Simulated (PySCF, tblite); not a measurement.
# C₆H₃N₂Se radical: geometry, infrared bands and EPR parameters

Aim: predict the infrared bands and EPR parameters of C₆H₃N₂Se radical (`N#CC1=[C]C[C@H](C#N)[Se]1`).

Programs: tblite 0.8.0 and PySCF 2.14.0, with density-fitted response routines of our own. Each step states its level of theory. These are calculated values for one molecule in the gas phase, unless marked as measured. Atoms count from 0, in the outputs and in this text.

### Step 1. The molecule as given

12 atoms, charge 0, multiplicity 2; geometry from: force field or distance geometry start.

Bonds of the start (Å): N0–C1 1.17, C1–C2 1.42, C2–C3 1.31, C3–C4 1.44, C4–C5 1.51, C5–C6 1.45, C6–N7 1.14, C5–Se8 1.99, Se8–C2 1.95, C4–H9 1.12, C4–H10 1.13, C5–H11 1.10.

### Step 2. Optimising the geometry with GFN2-xTB

The job: settings as JSON, then the geometry in Å.

```
{"job": {"kind": "relax", "xc": "GFN2-xTB", "basis": "xTB"}, "charge": 0, "multiplicity": 2}
N      3.852200    -1.761600    -0.141000
C      2.778300    -1.290700    -0.175500
C      1.474200    -0.732000    -0.170900
C      0.309600    -1.318800    -0.067400
C     -0.911500    -0.558500    -0.089100
C     -0.754900     0.814800     0.518900
C     -1.692000     1.800900     0.023200
N     -2.424300     2.574800    -0.376100
Se     1.010500     1.157000    -0.335900
H     -1.800700    -1.092800     0.337800
H     -1.196800    -0.383100    -1.166600
H     -0.643400     0.789400     1.616600
```

Command:

```
OMP_NUM_THREADS=1 python probes_run.py task.json out
```

One launch serves the whole session: the jobs run in the order shown.

Output:

```text
step      E/eV     max force
  0    -630.54355    3.343
  1    -630.55875    8.611
  2    -630.82108    1.686
  3    -630.88787    2.620
  4    -630.91638    2.316
  5    -630.99414    0.593
  6    -631.02245    0.408
  7    -631.04053    0.432
  8    -631.06055    0.463
  9    -631.08122    0.549
 10    -631.10258    0.527
 11    -631.12238    0.486
 12    -631.14303    0.519
 13    -631.18444    0.866
 14    -631.21987    0.702
 15    -631.28965    0.971
 16    -631.33155    1.051
 17    -631.35652    0.989
 18    -631.39688    0.762
 19    -631.44559    0.750
 20    -631.48446    0.580
 21    -631.51296    0.673
 22    -631.53549    0.359
 23    -631.54895    0.245
 24    -631.55520    0.479
 25    -631.56007    0.195
 26    -631.56623    0.205
 27    -631.57399    0.203
 28    -631.57650    0.226
 29    -631.58007    0.237
 30    -631.58519    0.367
 31    -631.59473    0.409
 32    -631.60764    0.438
 33    -631.62058    0.349
 34    -631.63257    0.360
 35    -631.64396    0.523
 36    -631.65978    0.641
 37    -631.67447    0.884
 38    -631.68457    0.552
 39    -631.69322    0.330
 40    -631.69855    0.414
 41    -631.70365    0.270
 42    -631.70833    0.200
 43    -631.71239    0.334
 44    -631.71453    0.256
 45    -631.71616    0.138
 46    -631.71710    0.095
 47    -631.71809    0.139
 48    -631.71892    0.123
 49    -631.71960    0.076
 50    -631.71988    0.044
 51    -631.72014    0.050
 52    -631.72052    0.107
 53    -631.72106    0.125
 54    -631.72163    0.119
 55    -631.72205    0.070
 56    -631.72238    0.069
 57    -631.72276    0.069
 58    -631.72333    0.080
 59    -631.72402    0.073
 60    -631.72471    0.083
 61    -631.72553    0.107
 62    -631.72689    0.167
 63    -631.72917    0.198
 64    -631.73219    0.249
 65    -631.73484    0.322
 66    -631.73659    0.241
 67    -631.73778    0.285
 68    -631.73910    0.257
 69    -631.74006    0.181
 70    -631.74120    0.161
 71    -631.74184    0.134
 72    -631.74218    0.129
 73    -631.74254    0.061
 74    -631.74287    0.093
 75    -631.74308    0.055
 76    -631.74320    0.029
 77    -631.74327    0.041
 78    -631.74332    0.033
 79    -631.74336    0.019
 80    -631.74340    0.012
 81    -631.74341    0.011
 82    -631.74343    0.012
 83    -631.74345    0.012
 84    -631.74347    0.012
 85    -631.74350    0.013
 86    -631.74352    0.012
 87    -631.74354    0.011
 88    -631.74354    0.008
```

Step by step: (not every step is listed)

```tsv
step	energy from step 0 (eV)	largest force (eV/Å)
0	0.0000	3.3427
1	-0.0152	8.6107
2	-0.2775	1.6861
3	-0.3443	2.6204
4	-0.3728	2.3155
5	-0.4506	0.5928
6	-0.4789	0.4082
7	-0.4970	0.4317
8	-0.5170	0.4625
15	-0.7461	0.9714
22	-0.9919	0.3586
29	-1.0365	0.2374
36	-1.1162	0.6407
43	-1.1688	0.3335
50	-1.1763	0.0438
57	-1.1792	0.0693
64	-1.1886	0.2493
71	-1.1983	0.1343
78	-1.1998	0.0332
83	-1.1999	0.0124
84	-1.1999	0.0120
85	-1.2000	0.0128
86	-1.2000	0.0124
87	-1.2000	0.0107
88	-1.2000	0.0078
```

Close pairs (by a distance rule), those that changed most:

```tsv
bond	before (Å)	after (Å)	change (Å)
C2–Se8	1.952	3.963	+2.011
C2–C3	1.308	1.207	-0.101
C1–C2	1.419	1.363	-0.056
C4–H10	1.128	1.095	-0.033
C4–C5	1.510	1.538	+0.028
C4–H9	1.122	1.096	-0.026
N0–C1	1.173	1.148	-0.025
C5–Se8	1.991	2.005	+0.014
```

The final coordinates are the input of the step that follows.

### Step 3. Infrared spectrum with GFN2-xTB

The job: settings as JSON, then the geometry in Å.

```
{"job": {"kind": "ir", "xc": "GFN2-xTB", "basis": "xTB"}, "charge": 0, "multiplicity": 2}
N      3.913239    -2.473046     0.156848
C      2.877927    -1.990349     0.038177
C      1.650068    -1.414158    -0.095560
C      0.552502    -0.928068    -0.225353
C     -0.735702    -0.296120    -0.347806
C     -0.740836     1.079087     0.340072
C     -2.052097     1.662583     0.306705
N     -3.099097     2.118474     0.258131
Se     0.523145     2.358396    -0.546632
H     -1.497446    -0.931937     0.118003
H     -0.985628    -0.182912    -1.408028
H     -0.404876     0.997364     1.379416
```

Output:

```text
mode    cm-1     km/mol
  1      30.0      4.52
  2      55.3      8.58
  3     115.5      6.07
  4     129.5      2.50
  5     152.8      0.00
  6     208.9      5.16
  7     237.3      2.72
  8     292.6      1.46
  9     396.2      2.00
 10     430.0      0.81
 11     486.0     10.59
 12     486.5     10.64
 13     503.5      3.09
 14     567.9     15.39
 15     743.0      3.87
 16     898.3      6.05
 17     964.6      4.02
 18    1038.7      2.93
 19    1071.4      5.05
 20    1146.5      6.60
 21    1193.0      1.95
 22    1205.2      8.89
 23    1299.0      1.30
 24    1420.4     11.64
 25    2310.3      1.15
 26    2371.7    314.62
 27    2391.4    214.75
 28    2914.7      2.21
 29    2931.7      8.80
 30    2952.8      6.20
```

Hardware: 1 thread of Arm Neoverse V2, shared host.

Which atoms move in the most intense modes:

```tsv
cm⁻¹	km/mol	atoms
486	10.6	C1 62 %, C2 27 %, N0 10 %
486	10.6	C1 49 %, C2 22 %, C6 14 %
568	15.4	C5 47 %, C6 27 %
1205	8.9	H11 36 %, H10 11 %, C2 11 %, C5 11 %
1420	11.6	H10 46 %, H9 44 %
2372	314.6	C1 42 %, C2 23 %, N0 21 %, C3 14 %
2391	214.8	C6 60 %, N7 40 %
2932	8.8	H9 79 %, H10 12 %
```

The optimised geometry no longer has the bonds of the starting formula, so what follows describes that rearranged structure.

### Step 4. g tensor and hyperfine couplings: B3LYP/def2-TZVP-core+pcH-1

Settings changed since step 3:

```diff
@@ -1,2 +1,2 @@
-{"job": {"kind": "ir", "xc": "GFN2-xTB", "basis": "xTB"}, "charge": 0, "multiplicity": 2}
+{"job": {"kind": "epr", "basis": "pcH-1"}, "charge": 0, "multiplicity": 2}
 N      3.913239    -2.473046     0.156848
```

Method: UKS B3LYP, def2-TZVP-core on Se, pcH-1 on C H N, non-relativistic, mean-field spin-orbit, GIAO.

Output:

```text
UKS, coarse grid
  cycle   1  E = -2741.30957868  |g| = 1.51e+00
  cycle   2  E = -2740.88291871  |g| = 1.19e+00
  cycle   3  E = -2740.81378379  |g| = 1.19e+00
  cycle   4  E = -2741.42690604  |g| = 1.74e-01
  cycle   5  E = -2741.42912645  |g| = 1.04e-01
  cycle   6  E = -2741.43378697  |g| = 4.72e-02
  cycle   7  E = -2741.43475848  |g| = 5.68e-03
  cycle   8  E = -2741.43479326  |g| = 3.39e-03
  cycle   9  E = -2741.43481528  |g| = 2.23e-03
  cycle  10  E = -2741.43483334  |g| = 1.97e-03
  cycle  11  E = -2741.43485685  |g| = 1.91e-03
  cycle  12  E = -2741.43489552  |g| = 1.90e-03
  cycle  13  E = -2741.43492408  |g| = 1.84e-03
  cycle  14  E = -2741.43504415  |g| = 1.82e-03
  cycle  15  E = -2741.43506355  |g| = 1.75e-03
  cycle  16  E = -2741.43515225  |g| = 1.73e-03
  cycle  17  E = -2741.43510232  |g| = 1.80e-03
  cycle  18  E = -2741.43543258  |g| = 9.62e-03
  cycle  19  E = -2741.43540169  |g| = 4.58e-03
  cycle  20  E = -2741.43544170  |g| = 7.36e-03
  cycle  21  E = -2741.43528210  |g| = 2.01e-03
  cycle  22  E = -2741.43535042  |g| = 2.13e-03
  cycle  23  E = -2741.43542305  |g| = 1.93e-03
  cycle  24  E = -2741.43550902  |g| = 1.34e-03
  cycle  25  E = -2741.43536796  |g| = 2.90e-03
  cycle  26  E = -2741.43549145  |g| = 9.80e-04
  cycle  27  E = -2741.43551352  |g| = 9.55e-04
  cycle  28  E = -2741.43553555  |g| = 1.04e-03
  cycle  29  E = -2741.43552883  |g| = 1.00e-03
  cycle  30  E = -2741.43552861  |g| = 1.09e-03
  cycle  31  E = -2741.43555543  |g| = 7.53e-04
  cycle  32  E = -2741.43556153  |g| = 8.42e-04
UKS, final grid
  cycle   1  E = -2741.43557116  |g| = 1.04e-03
  cycle   2  E = -2741.43557020  |g| = 2.48e-03
  cycle   3  E = -2741.43557324  |g| = 3.72e-04
  cycle   4  E = -2741.43557411  |g| = 3.69e-04
  cycle   5  E = -2741.43557606  |g| = 3.50e-04
  cycle   6  E = -2741.43558185  |g| = 3.05e-04
  cycle   7  E = -2741.43559061  |g| = 3.19e-04
  cycle   8  E = -2741.43559068  |g| = 2.63e-04
  cycle   9  E = -2741.43559079  |g| = 2.14e-04
  cycle  10  E = -2741.43559304  |g| = 1.16e-04
  cycle  11  E = -2741.43559308  |g| = 2.87e-05
  cycle  12  E = -2741.43559309  |g| = 3.34e-05
  cycle  13  E = -2741.43559309  |g| = 3.70e-06
E = -2741.43559309 Eh   <S^2> = 0.7530 (exact 0.7500)
g shifts (ppm)      1          2          3
  rmc          -240       -240       -240
  gc            -35         49         54
  oz_so        1562      58277    3452228
  total        1346      58111    3452270
hyperfine (MHz)  atom isotope    a_iso     a_fc   dipolar eigenvalues
    0   14N       0.08       0.08     -0.15     -0.13      0.28
    1   13C      -0.73      -0.73     -0.31     -0.17      0.48
    2   13C       1.67       1.67     -1.14     -0.93      2.07
    3   13C      -0.29      -0.29     -0.93     -0.38      1.31
    4   13C      -0.52      -0.52     -0.65     -0.47      1.12
    5   13C     -12.82     -12.82     -1.99     -0.69      2.68
    6   13C      27.75      27.75     -2.30     -1.57      3.87
    7   14N       0.49       0.49     -1.14     -0.86      2.00
    8  77Se     -55.10     -55.10   -432.83   -418.40    851.22
    9    1H      -2.96      -2.96     -1.21     -0.97      2.18
   10    1H      -0.83      -0.83     -2.41     -1.71      4.12
   11    1H      24.17      24.17     -3.47     -2.86      6.32
```

It took 3.8 min on 1 thread of Arm Neoverse V2, shared host; peak memory 1.4 GiB.

Principal g values 2.00366, 2.06043, 5.45459; g(iso) = 3.17289, against 2.00232 for a free electron. They are not to be trusted: the run shows nearly degenerate orbitals, where second-order g theory doesn't apply.

Hyperfine couplings, nucleus by nucleus at this fixed geometry (no averaging over rotations):

```tsv
nuclei	isotope	a(iso) (MHz)	a(iso) (G, at g = 2.0023)	largest dipolar term (MHz)
Se8	77Se	-55.1	-19.7	851.2
C6	13C	27.8	9.9	3.9
H11	1H	24.2	8.6	6.3
C5	13C	-12.8	-4.6	2.7
H9	1H	-3.0	-1.1	2.2
C2	13C	1.7	0.6	2.1
H10	1H	-0.8	-0.3	4.1
C1	13C	-0.7	-0.3	0.5
C4	13C	-0.5	-0.2	1.1
N7	14N	0.5	0.2	2.0
C3	13C	-0.3	-0.1	1.3
N0	14N	0.1	0.0	0.3
```

Mulliken spin populations:

```tsv
atom	value (e)
N0	0.00
C1	0.00
C2	0.01
C3	0.00
C4	0.00
C5	-0.03
C6	0.00
N7	0.02
Se8	1.00
H9	0.00
H10	0.00
H11	0.01
```

The fields below are evaluated on a grid from the run's orbitals.

ELF in a plane through or near 8 of the atoms.

Ten even steps from '0' (0.00) to '9' (0.96):
```
0000000000000000000000000000
0000000000000013320000000000
0000000000000368884000000000
0000000000001589997100000000
0000000000001689997100000000
0000111000001567873000000000
0003542200000345640000000000
0038976642430027843554310000
0059958666774025277777750000
0059848575786337293587981000
0038878391351959665866982000
0014556675852923306779971000
0001223226876658402457740000
0000000003552399700122100000
0000000001210189600000000000
0000000000000024100000000000
0000000000000000000000000000
0000000000000000000000000000
0000000000000000000000000000
0000000000000000000000000000
```
The map spans 14.4 Å across and 9.3 Å up, centred on the molecule. Atoms in the plane (x, y in Å): N0 (-4.6, 0.4), C1 (-3.5, 0.1), C2 (-2.2, -0.2), C3 (-1.0, -0.4), C4 (0.4, -0.7), C5 (1.2, 0.5), C6 (2.6, 0.2), N7 (3.8, -0.1).

On the surface of density 0.002 e/bohr³ the electrostatic potential runs from -1.43 V near N0 to 1.82 V near H11.

The spin density lies nearest to Se8 90 %.

### Step 5. Outcome

| quantity | value |
| --- | --- |
| strongest single infrared mode (GFN2-xTB) | 2372 cm⁻¹, 315 km/mol |
| zero-point energy (GFN2-xTB) | 44.2 kcal/mol |
| g(iso) (B3LYP) | 3.17289 |
| ⟨S²⟩ | 0.753 (exact 0.75) |
| largest a(iso) | 77Se on Se8, -55.1 MHz |
| potential on the surface of density 0.002 e/bohr³, 1st and 99th percentile | -1.43 V and 1.82 V |
| property runs in this session | 1, of which 0 failed and 1 gave unsound results |

In words: Over 88 steps the energy fell by 1.200 eV; of the close pairs, C2–Se8 changed most, 1.952 to 3.963 Å. The frame itself reshapes: C2···Se8 goes from 1.95 to 3.96 Å. All 30 modes are real, so the xTB geometry is a minimum. The strongest single mode, at 2372 cm⁻¹, moves mainly C1, C2 and N0. Unscaled tight-binding wavenumbers are off by several per cent, some by more. Its intensities can rank the bands wrongly. The structure rearranged or came apart on optimisation; the results belong to the end geometry, not to the formula as drawn. Most of the unpaired spin sits on Se8 (1.00 e). The isotropic g lies 1170.6 ppt above the free-electron value. These values are not to be trusted: the run shows nearly degenerate orbitals, where second-order g theory doesn't apply. The hyperfine terms hold no scalar relativity, which the heavier nuclei need. Their spin-orbit part is missing too, as the state is near-degenerate. These values are for one conformer; the search (at its own cheap level) found 2 more, at 0.00, 0.23 kcal/mol (those within 0.05 may be mirror or relabelled copies), and measured spectra average over such forms.
